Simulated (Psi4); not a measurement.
# AlH3Se (SMILES [AlH2][SeH]) at MP3/aug-cc-pVDZ

What is the vertical ionisation energy of AlH3Se at MP3/aug-cc-pVDZ? 

Program for the calculation: Psi4 1.11.

4 further runs of the same task are left out: 3 that didn't finish, 1 set aside as unsound or not needed.

## Step 1: Starting point

The species is AlH3Se (5 atoms), meant as a singlet with charge 0. SMILES: `[AlH2][SeH]`. The coordinates come from a PBE0-D4/def2-TZVP relaxation.

Bond lengths: Al1–Se2 2.314 Å, Al1–H3 1.579 Å, Al1–H4 1.580 Å, Se2–H5 1.469 Å. Angles: Al1–Se2–H5 92.2°, Se2–Al1–H3 116.3°, Se2–Al1–H4 119.2°, H3–Al1–H4 124.5°.

## Step 2: The energy at MP3/aug-cc-pVDZ

File alh3se_ase.py:

```python
import numpy as np
from ase.calculators.psi4 import Psi4
from ase import Atoms

atoms = Atoms(['Al', 'Se', 'H', 'H', 'H'], positions=[
    [-0.435200, -0.530700, 0.166800],
    [0.870300, 1.346600, 0.522900],
    [-1.236800, -1.072700, 1.415100],
    [-0.474100, -1.181000, -1.272800],
    [1.325600, 1.364100, -0.873500],
])
calc = Psi4(atoms=atoms, method='mp3', basis='aug-cc-pVDZ', memory='1600MB', num_threads=1, charge=0, multiplicity=1, label='calc')
calc.psi4.set_options({'puream': True, 'e_convergence': 1e-09, 'd_convergence': 1e-08, 'scf_type': 'pk', 'num_frozen_docc': 14, 'mp_type': 'conv'})
atoms.calc = calc

print(f'energy: {atoms.get_potential_energy():.6f} eV')
```

Started as:

```console
python alh3se_ase.py
```

calc.dat:

```text
=> Loading Basis Set <=

    Name: AUG-CC-PVDZ
    Role: ORBITAL
    Keyword: BASIS

         ---------------------------------------------------------
                                   SCF
                              RHF Reference
                        1 Threads,   1525 MiB Core
         ---------------------------------------------------------

  ==> Geometry <==

    Molecular point group: c1
    Full point group: C1

    Geometry (in Angstrom), charge = 0, multiplicity = 1:

       Center              X                  Y                   Z               Mass
    ------------   -----------------  -----------------  -----------------  -----------------
         AL          -0.957578696281    -1.371298925867    -0.247604220571    26.981538530000
         SE           0.347921303719     0.506001074133     0.108495779429    79.916521800000
         H           -1.759178696281    -1.913298925867     1.000695779429     1.007825032230
         H           -0.996478696281    -2.021598925867    -1.687204220571     1.007825032230
         H            0.803221303719     0.523501074133    -1.287904220571     1.007825032230

  Running in c1 symmetry.

  Rotational constants: A =      2.77195  B =      0.13986  C =      0.13314 [cm^-1]
  Rotational constants: A =  83100.98449  B =   4192.91784  C =   3991.52307 [MHz]
  Nuclear repulsion =  135.707160294812837

  Charge       = 0
  Multiplicity = 1
  Electrons    = 50
  Nalpha       = 25
  Nbeta        = 25

  ==> Algorithm <==

  SCF Algorithm Type is PK.
  DIIS enabled.
  MOM disabled.
  Fractional occupation disabled.
  Guess Type is SAD.
  Energy threshold   = 1.00e-09
  Density threshold  = 1.00e-08
  Integral threshold = 1.00e-12

  ==> Primary Basis <==

  Basis Set: AUG-CC-PVDZ
    Blend: AUG-CC-PVDZ
    Number of shells: 40
    Number of basis functions: 90
    Number of Cartesian functions: 95
    Spherical Harmonics?: true
    Max angular momentum: 2

  ==> Integral Setup <==

  Using in-core PK algorithm.
   Calculation information:
      Number of atoms:                   5
      Number of AO shells:              40
      Number of primitives:            167
      Number of atomic orbitals:        95
      Number of basis functions:        90

      Integral cutoff                 1.00e-12
      Number of threads:                 1

  Performing in-core PK
  Using 16773120 doubles for integral storage.
  We computed 336096 shell quartets total.
  Whereas there are 336610 unique shell quartets.

  ==> DiskJK: Disk-Based J/K Matrices <==

    J tasked:                  Yes
    K tasked:                  Yes
    wK tasked:                  No
    Memory [MiB]:             1144
    Schwarz Cutoff:          1E-12

  Minimum eigenvalue in the overlap matrix is 8.5077730862E-04.
  Reciprocal condition number of the overlap matrix is 1.2165814251E-04.
    Using symmetric orthogonalization.

  ==> Pre-Iterations <==

  SCF Guess: Superposition of Atomic Densities via on-the-fly atomic UHF (no occupation information).

   -------------------------
    Irrep   Nso     Nmo
   -------------------------
     A         90      90
   -------------------------
    Total      90      90
   -------------------------

  ==> Iterations <==

                        Total Energy        Delta E     RMS |[F,P]|

   @RHF iter SAD: -2640.14237651211079   -2.64014e+03   0.00000e+00
   @RHF iter   1: -2643.18305025333575   -3.04067e+00   9.83477e-03 DIIS/ADIIS
   @RHF iter   2: -2643.45523555566797   -2.72185e-01   3.99364e-03 DIIS/ADIIS
   @RHF iter   3: -2643.50983218964711   -5.45966e-02   2.94782e-04 DIIS/ADIIS
   @RHF iter   4: -2643.51075014742628   -9.17958e-04   8.20309e-05 DIIS
   @RHF iter   5: -2643.51085220260893   -1.02055e-04   2.46115e-05 DIIS
   @RHF iter   6: -2643.51086346282591   -1.12602e-05   5.11783e-06 DIIS
   @RHF iter   7: -2643.51086396399660   -5.01171e-07   1.20110e-06 DIIS
   @RHF iter   8: -2643.51086399154337   -2.75468e-08   3.55193e-07 DIIS
   @RHF iter   9: -2643.51086399414044   -2.59706e-09   1.23342e-07 DIIS
   @RHF iter  10: -2643.51086399447286   -3.32420e-10   2.31372e-08 DIIS
   @RHF iter  11: -2643.51086399448923   -1.63709e-11   3.43057e-09 DIIS
  Energy and wave function converged.

  ==> Post-Iterations <==

    Orbital Energies [Eh]
    ---------------------

    Doubly Occupied:

       1A   -460.876956     2A    -60.675348     3A    -58.505624
       4A    -54.277791     5A    -54.277216     6A    -54.277019
       7A     -8.916777     8A     -6.651134     9A     -6.647656
      10A     -6.644879    11A     -4.918991    12A     -3.233849
      13A     -3.232231    14A     -3.230921    15A     -2.634449
      16A     -2.632053    17A     -2.629100    18A     -2.624967
      19A     -2.624933    20A     -0.909776    21A     -0.568543
      22A     -0.512097    23A     -0.440326    24A     -0.407058
      25A     -0.361671

    Virtual:

      26A      0.022213    27A      0.030888    28A      0.032539
      29A      0.038618    30A      0.067163    31A      0.069495
      32A      0.089036    33A      0.100927    34A      0.106132
      35A      0.126229    36A      0.129702    37A      0.137209
      38A      0.138093    39A      0.152178    40A      0.161419
      41A      0.191747    42A      0.195139    43A      0.232220
      44A      0.252025    45A      0.290999    46A      0.301669
      47A      0.312296    48A      0.330999    49A      0.346246
      50A      0.360975    51A      0.362143    52A      0.388479
      53A      0.406659    54A      0.419820    55A      0.437523
      56A      0.457070    57A      0.474282    58A      0.478923
      59A      0.523878    60A      0.527932    61A      0.586906
      62A      0.599094    63A      0.622231    64A      0.623842
      65A      0.671622    66A      0.683740    67A      0.733956
      68A      0.832614    69A      0.850793    70A      0.877476
      71A      0.892224    72A      0.923217    73A      1.054012
      74A      1.070348    75A      1.105286    76A      1.125975
      77A      1.142493    78A      1.161060    79A      1.223069
      80A      1.309562    81A      1.365739    82A      1.866966
      83A      1.897473    84A      1.918268    85A      1.924622
      86A      1.945518    87A      1.967198    88A      2.125528
      89A      2.214327    90A      2.242315

    Final Occupation by Irrep:
              A
    DOCC [    25 ]
    NA   [    25 ]
    NB   [    25 ]

  @RHF Final Energy: -2643.51086399448923

   => Energetics <=

    Nuclear Repulsion Energy =            135.7071602948128373
    One-Electron Energy =               -3953.0133201035869206
    Two-Electron Energy =                1173.7952958142850548
    Total Energy =                      -2643.5108639944892275

Computation Completed

Properties will be evaluated at   0.000000,   0.000000,   0.000000 [a0]

Properties computed using the SCF density matrix

 Multipole Moments:

 ------------------------------------------------------------------------------------
     Multipole            Electronic (a.u.)      Nuclear  (a.u.)        Total (a.u.)
 ------------------------------------------------------------------------------------

 L = 1.  Multiply by 2.5417464519 to convert [e a0] to [Debye]
 Dipole X            :          4.7406729           -4.8596855           -0.1190126
 Dipole Y            :          7.3467712           -7.6236206           -0.2768494
 Dipole Z            :          2.5585877           -2.8429248           -0.2843371
 Magnitude           :                                                    0.4143153

 ------------------------------------------------------------------------------------

	total time  =         15 seconds =       0.25 minutes
 MINTS: Wrapper to libmints.

   Calculation information:
      Number of threads:                 1
      Number of atoms:                   5
      Number of AO shells:              40
      Number of SO shells:              40
      Number of primitives:            167
      Number of atomic orbitals:        95
      Number of basis functions:        90

      Number of irreps:                  1
      Integral cutoff                 1.00e-12
      Number of functions per irrep: [  90 ]

 OEINTS: Overlap, kinetic, potential, dipole, and quadrupole integrals
         stored in file 35.

      Computing two-electron integrals...done
      Computed 8099632 non-zero two-electron integrals.
        Stored in file 33.

  Module OCC Options:
  ----------------------------------------------------------------------------
  ACTIVE                        => (empty)
  BASIS_RELATIVISTIC            => (empty)
  BENCH                         => (empty)
  CACHELEVEL                    => (empty)
  CCL_ENERGY                    => (empty)
  CC_MAXITER                    => (empty)
  CC_TYPE                       => (empty)
  CEPA_OS_SCALE                 => (empty)
  CEPA_SOS_SCALE                => (empty)
  CEPA_SS_SCALE                 => (empty)
  CEPA_TYPE                     => (empty)
  CI_TYPE                       => (empty)
  CUBEPROP_BASIS_FUNCTIONS      => (empty)
  CUBEPROP_FILEPATH             => (empty)
  CUBEPROP_ISOCONTOUR_THRESHOLD => (empty)
  CUBEPROP_ORBITALS             => (empty)
  CUBEPROP_TASKS                => (empty)
  CUBIC_BASIS_TOLERANCE         => (empty)
  CUBIC_BLOCK_MAX_POINTS        => (empty)
  CUBIC_GRID_OVERAGE            => (empty)
  CUBIC_GRID_SPACING            => (empty)
  CUTOFF                        => (empty)
  DDX                           => (empty)
  DEBUG                         => (empty)
  DERTYPE                       => (empty)
  DF_BASIS_CC                   => (empty)
  DIE_IF_NOT_CONVERGED          => (empty)
  DIIS_MAX_VECS                 => (empty)
  DIIS_MIN_VECS                 => (empty)
  DKH_ORDER                     => (empty)
  DOCC                          => (empty)
  DO_DIIS                       => (empty)
  DO_LEVEL_SHIFT                => (empty)
  DO_SCS                        => (empty)
  DO_SOS                        => (empty)
  E3_SCALE                      => (empty)
  EA_POLES                      => (empty)
  EKT_EA                        => (empty)
  EKT_IP                        => (empty)
  EP_EA_POLES                   => (empty)
  EP_IP_POLES                   => (empty)
  EP_MAXITER                    => (empty)
  EXTERNAL_POTENTIAL_SYMMETRY   => (empty)
  E_CONVERGENCE                 => 1e-09           !
  FREEZE_CORE                   => (empty)
  FREEZE_CORE_POLICY            => (empty)
  FROZEN_DOCC                   => (empty)
  FROZEN_UOCC                   => (empty)
  INTEGRAL_PACKAGE              => (empty)
  IP_POLES                      => (empty)
  LEVEL_SHIFT                   => (empty)
  LITERAL_CFOUR                 => (empty)
  LS_THC_BASIS_TOLERANCE        => (empty)
  LS_THC_DF                     => (empty)
  LS_THC_PRUNING_SCHEME         => (empty)
  LS_THC_RADIAL_POINTS          => (empty)
  LS_THC_SPHERICAL_POINTS       => (empty)
  LS_THC_S_EPSILON              => (empty)
  LS_THC_WEIGHTS_TOLERANCE      => (empty)
  MAT_NUM_COLUMN_PRINT          => (empty)
  MAX_MOGRAD_CONVERGENCE        => (empty)
  MAX_RADIAL_MOMENT             => (empty)
  MBIS_D_CONVERGENCE            => (empty)
  MBIS_MAXITER                  => (empty)
  MBIS_PRUNING_SCHEME           => (empty)
  MBIS_RADIAL_POINTS            => (empty)
  MBIS_SPHERICAL_POINTS         => (empty)
  MOGRAD_DAMPING                => (empty)
  MOLDEN_WITH_VIRTUAL           => (empty)
  MO_MAXITER                    => (empty)
  MO_READ                       => (empty)
  MO_STEP_MAX                   => (empty)
  MO_WRITE                      => (empty)
  MP2_OS_SCALE                  => (empty)
  MP2_SOS_SCALE                 => (empty)
  MP2_SOS_SCALE2                => (empty)
  MP2_SS_SCALE                  => (empty)
  MP2_TYPE                      => (empty)
  MP_TYPE                       => CONV            !
  NAT_ORBS                      => (empty)
  NUM_FROZEN_DOCC               => 14              !
  NUM_FROZEN_UOCC               => (empty)
  NUM_GPUS                      => (empty)
  OCC_ORBS_PRINT                => (empty)
  OEPROP                        => (empty)
  OPT_METHOD                    => (empty)
  ORBITAL_OPTIMIZER_PACKAGE     => (empty)
  ORB_OPT                       => FALSE           !
  ORB_RESP_SOLVER               => (empty)
  ORTH_TYPE                     => (empty)
  OS_SCALE                      => (empty)
  PARENT_SYMMETRY               => (empty)
  PCG_BETA_TYPE                 => (empty)
  PCG_CONVERGENCE               => (empty)
  PCG_MAXITER                   => (empty)
  PCM                           => (empty)
  PE                            => (empty)
  PRINT                         => (empty)
  PRINT_NOONS                   => (empty)
  PROPERTIES                    => (empty)
  PROPERTIES_ORIGIN             => (empty)
  PUREAM                        => TRUE            !
  QC_MODULE                     => (empty)
  RAS1                          => (empty)
  RAS2                          => (empty)
  RAS3                          => (empty)
  RAS4                          => (empty)
  RELATIVISTIC                  => (empty)
  RELAXED                       => (empty)
  REMP_A                        => (empty)
  RESTRICTED_DOCC               => (empty)
  RESTRICTED_UOCC               => (empty)
  RMS_MOGRAD_CONVERGENCE        => (empty)
  R_CONVERGENCE                 => (empty)
  SCF_TYPE                      => PK              !
  SCREENING                     => (empty)
  SCS_TYPE                      => (empty)
  SOCC                          => (empty)
  SOS_TYPE                      => (empty)
  SPIN_SCALE_TYPE               => NONE            !
  SS_SCALE                      => (empty)
  SYMMETRIZE                    => (empty)
  TPDM_ABCD_TYPE                => (empty)
  WFN                           => (empty)
  WFN_TYPE                      => OMP3            !
  WRITER_FILE_LABEL             => (empty)
  ZORA_BASIS_TOLERANCE          => (empty)
  ZORA_NR_DEBUG                 => (empty)
  ZORA_PRUNING_SCHEME           => (empty)
  ZORA_RADIAL_POINTS            => (empty)
  ZORA_SPHERICAL_POINTS         => (empty)

 ==============================================================================
 ==============================================================================
 ==============================================================================

                             MP3

 ==============================================================================
 ==============================================================================
 ==============================================================================

	MO spaces per irreps...

	IRREP   FC    OCC   VIR  FV
	==============================
	   A    14    11    65    0
	==============================

	Computing MP2 energy using SCF MOs (Canonical MP2)...
	==============================================================================
	Nuclear Repulsion Energy (a.u.)    :   135.70716029481284
	SCF Energy (a.u.)                  : -2643.51086399448923
	REF Energy (a.u.)                  : -2643.51086399448923
	Alpha-Alpha Contribution (a.u.)    :    -0.02317171081131
	Alpha-Beta Contribution (a.u.)     :    -0.16989261889660
	Beta-Beta Contribution (a.u.)      :    -0.02317171081131
	Scaled_SS Correlation Energy (a.u.):    -0.01544780720754
	Scaled_OS Correlation Energy (a.u.):    -0.20387114267591
	SCS-MP2 Total Energy (a.u.)        : -2643.73018294437225
	SOS-MP2 Total Energy (a.u.)        : -2643.73172439905466
	SCSN-MP2 Total Energy (a.u.)       : -2643.59242841654486
	SCS-MP2-VDW Total Energy (a.u.)    : -2643.75149825748758
	SOS-PI-MP2 Total Energy (a.u.)     : -2643.74871366094430
	MP2 Correlation Energy (a.u.)      :    -0.21623604051921
	MP2 Total Energy (a.u.)            : -2643.72710003500833
	==============================================================================

	Computing MP3 energy using SCF MOs (Canonical MP3)...
	==============================================================================
	Nuclear Repulsion Energy (a.u.)    :   135.70716029481284
	SCF Energy (a.u.)                  : -2643.51086399448923
	REF Energy (a.u.)                  : -2643.51086399448923
	Alpha-Alpha Contribution (a.u.)    :    -0.02332121229816
	Alpha-Beta Contribution (a.u.)     :    -0.19669411985222
	Beta-Beta Contribution (a.u.)      :    -0.02332121229816
	MP2.5 Correlation Energy (a.u.)    :    -0.22978629248382
	MP2.5 Total Energy (a.u.)          : -2643.74065028697305
	SCS-MP3 Total Energy (a.u.)        : -2643.73695807035438
	3rd Order Energy (a.u.)            :    -0.02710050392943
	MP3 Correlation Energy (a.u.)      :    -0.24333654444853
	MP3 Total Energy (a.u.)            : -2643.75420053893777
	==============================================================================

	total time  =          3 seconds =       0.05 minutes
```

On the terminal:

```text
energy: -71940.216104 eV
```

It took 32 s on 1 thread of Intel Xeon Platinum 8259CL at 2.50GHz (Skylake/Cascade Lake), shared host; peak memory 0.57 GiB.

(Part 1 of 2 ends here.)
